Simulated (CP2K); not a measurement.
# CH6GeO3 (SMILES OC(O)[O][GeH3]): PM6

Aim: the vertical ionisation energy of CH6GeO3 at PM6, from 2 runs. 

Program for the calculation: CP2K 2026.2.

4 further runs of the same task are left out: 1 that didn't finish, 3 set aside as unsound or not needed.

**1. The structure to begin with**

The species is CH6GeO3 (11 atoms), meant as a singlet with charge 0. SMILES: `OC(O)[O][GeH3]`. Geometry: a rough force-field guess. This is one conformer, not always the lowest.

Bond lengths: O1–C2 1.345 Å, C2–O3 1.390 Å, C2–O4 1.434 Å, O4–Ge5 1.779 Å, O1–H6 1.047 Å, C2–H7 1.146 Å, O3–H8 1.059 Å, Ge5–H9 1.496 Å, Ge5–H10 1.559 Å, Ge5–H11 1.569 Å. Some angles: O1–C2–O3 105.7°, O1–C2–O4 113.5°, O3–C2–O4 108.5°, C2–O4–Ge5 110.0°, O1–C2–H7 112.0°, O3–C2–H7 108.4°, O4–C2–H7 108.6°, C2–O1–H6 109.0°, C2–O3–H8 104.0°, O4–Ge5–H9 110.2°.

**2. The energy at PM6**

Input file molecule.xyz:

```xyz
11

O     -1.511800    -0.427600     0.829300
C     -0.230900    -0.774900     0.608000
O     -0.135900    -2.113400     0.970900
O      0.167200    -0.645200    -0.763500
Ge     0.413800     1.069800    -1.166200
H     -1.547000     0.579700     1.114300
H      0.494800    -0.171700     1.257800
H      0.899000    -2.324600     0.900200
H      0.911600     1.204400    -2.570700
H     -0.889900     1.903100    -0.975100
H      1.494500     1.643300    -0.184200
```

Input file qs.inp:

```
&GLOBAL
    PROJECT_NAME qs
    RUN_TYPE ENERGY
    PRINT_LEVEL MEDIUM
&END

&FORCE_EVAL
    METHOD QUICKSTEP
    &DFT
        &QS
            METHOD PM6
            EPS_DEFAULT 1.0E-10
            &SE
                &COULOMB
                    CUTOFF [angstrom] 50
                    RC_RANGE [angstrom] 0
                &END
                &EXCHANGE
                    CUTOFF [angstrom] 50
                    RC_RANGE [angstrom] 0
                &END
            &END
        &END
        &POISSON
            PERIODIC NONE
            POISSON_SOLVER ANALYTIC
        &END
        &SCF
            SCF_GUESS ATOMIC
            EPS_SCF 1.0E-06
            MAX_SCF 40
            &OT
                MINIMIZER DIIS
                PRECONDITIONER FULL_ALL
            &END
            &OUTER_SCF
                EPS_SCF 1.0E-06
                MAX_SCF 10
            &END
        &END
        &PRINT
            &MOMENTS
                PERIODIC F
                REFERENCE COM
                MAX_MOMENT 1
            &END
            &MO_CUBES
                NLUMO 3
                NHOMO -1
                WRITE_CUBE F
            &END
            &HIRSHFELD OFF
            &END
        &END
    &END
    &SUBSYS
        &CELL
            ABC 19 20.2 19.8
            PERIODIC NONE
        &END
        &TOPOLOGY
            COORD_FILE_NAME molecule.xyz
            COORD_FILE_FORMAT XYZ
            &CENTER_COORDINATES
            &END
        &END
    &END
&END
```

Launch:

```
$ OMP_NUM_THREADS=1 cp2k.psmp -i qs.inp -o qs.out
```

What it wrote:

```text
CP2K| version string:                                       CP2K version 2026.2
[...]
 GLOBAL| Method name                                                        CP2K
[...]
 GLOBAL| Run type                                                         ENERGY
[...]
                             - Atoms:                                         11
[...]
                             - Spherical basis functions:                     26
[...]
 Number of electrons:                                                         32
[...]
     1 OT DIIS     0.15E+00    0.0     0.37737813       -36.9427989538 -3.69E+01
[...]
     8 OT DIIS     0.15E+00    0.0     0.00000035       -42.5484255873 -2.00E-10
  *** SCF run converged in     8 steps ***
  Core-core repulsion energy [eV]:                           2502.48748262496383
  Core Hamiltonian energy [eV]:                             -1927.67377683179893
  Two-electron integral energy [eV]:                        -3465.23049388525942
  Electronic energy [eV]:                                   -3660.28902377442819
  Total energy [eV]:                                        -1157.80154114946458
  Atomic reference energy [eV]:                              1153.33346492799751
  Heat of formation [kcal/mol]:                              -103.03629358526088
[...]
 SE_DIPOLE| Moment [Debye]         -2.80846116      -4.89473936      -0.83436093
 SE_DIPOLE| Derivative [a.u.]       0.00000000       0.00000000       0.00000000
 *** WARNING in qs_scf_post_se.F:140 :: Printing of MO cube files not ***
 *** implemented for Semi-Empirical method.                           ***
 ENERGY| Total FORCE_EVAL ( QS ) energy [hartree]            -42.548425587348603
[...]
```

Wall time 0.62 s (1 thread of Arm Neoverse V1, shared host).

**3. The doublet cation at the same level**

molecule.xyz is that of step 2.

Input file gas.inp:

```
&global
  project_name gas
  run_type ENERGY
  print_level MEDIUM
&end global
&force_eval
  method Quickstep
  &dft
    charge 1
    multiplicity 2
    uks T
    &qs
      method PM6
      eps_default 1.0E-10
      &se
        &coulomb
          cutoff [angstrom] 50
          rc_range [angstrom] 0
        &end coulomb
        &exchange
          cutoff [angstrom] 50
          rc_range [angstrom] 0
        &end exchange
      &end se
    &end qs
    &poisson
      periodic NONE
      poisson_solver ANALYTIC
    &end poisson
    &scf
      scf_guess ATOMIC
      eps_scf 1.0E-06
      max_scf 150
      added_mos 4
      &diagonalization
        algorithm STANDARD
      &end diagonalization
      &mixing
        method DIRECT_P_MIXING
        alpha 0.4
      &end mixing
    &end scf
    &print
      &moments
        periodic F
        reference COM
        max_moment 1
      &end moments
      &mo ON
        energies T
        occupation_numbers T
        ndigits 6
        &each
          qs_scf 0
        &end each
        add_last NUMERIC
      &end mo
      &hirshfeld OFF
      &end hirshfeld
    &end print
  &end dft
  &subsys
    &cell
      abc [angstrom] 19 20.2 19.8
      periodic NONE
    &end cell
    &topology
      coord_file_name molecule.xyz
      coord_file_format XYZ
      &center_coordinates
      &end center_coordinates
    &end topology
  &end subsys
&end force_eval
```

Launch:

```
$ OMP_NUM_THREADS=1 cp2k.psmp gas.inp > gas.out
```

What it wrote:

```text
CP2K| version string:                                       CP2K version 2026.2
[...]
 GLOBAL| Method name                                                        CP2K
[...]
 GLOBAL| Run type                                                         ENERGY
[...]
                             - Atoms:                                         11
[...]
                             - Spherical basis functions:                     26
[...]
 Number of electrons:                                                         16
[...]
     1 P_Mix/Diag. 0.40E+00    0.0     0.37580709       -35.2731243786 -3.53E+01
[...]
    34 DIIS/Diag.  0.25E-06    0.0     0.00000062       -42.1773016951 -6.00E-12
  *** SCF run converged in    34 steps ***
  Core-core repulsion energy [eV]:                           2502.48748262496383
  Core Hamiltonian energy [eV]:                             -1874.94116426705796
  Two-electron integral energy [eV]:                        -3550.49812963581007
  Electronic energy [eV]:                                   -3650.19022908496299
  Total energy [eV]:                                        -1147.70274645999893
  Atomic reference energy [eV]:                              1153.33346492799751
  Heat of formation [kcal/mol]:                               129.84746284702649
[...]
 SE_DIPOLE| Moment [Debye]         -2.93629463      -3.28653699      -1.32214328
 SE_DIPOLE| Derivative [a.u.]       0.00000000       0.00000000       0.00000000
 ENERGY| Total FORCE_EVAL ( QS ) energy [hartree]            -42.177301695131248
[...]
```

It took 0.32 s on 1 thread of Arm Neoverse V1, shared host.

**4. Summary of results**

Level: PM6.

| quantity | value |
| --- | --- |
| singlet CH6GeO3: total energy | -42.54843 Eh |
| singlet CH6GeO3: dipole moment | 5.70 D |
| singlet CH6GeO3: heat of formation | -103.0 kcal/mol |
| doublet cation: total energy | -42.17730 Eh |
| doublet cation: HOMO energy (highest over α and β) | -16.10 eV |
| doublet cation: LUMO energy (lowest over α and β) | -9.51 eV |
| doublet cation: heat of formation | 129.8 kcal/mol |
| vertical ionisation energy (to the doublet cation) | 10.099 eV |

In words: Removing an electron at fixed nuclei costs 10.10 eV (974 kJ/mol).
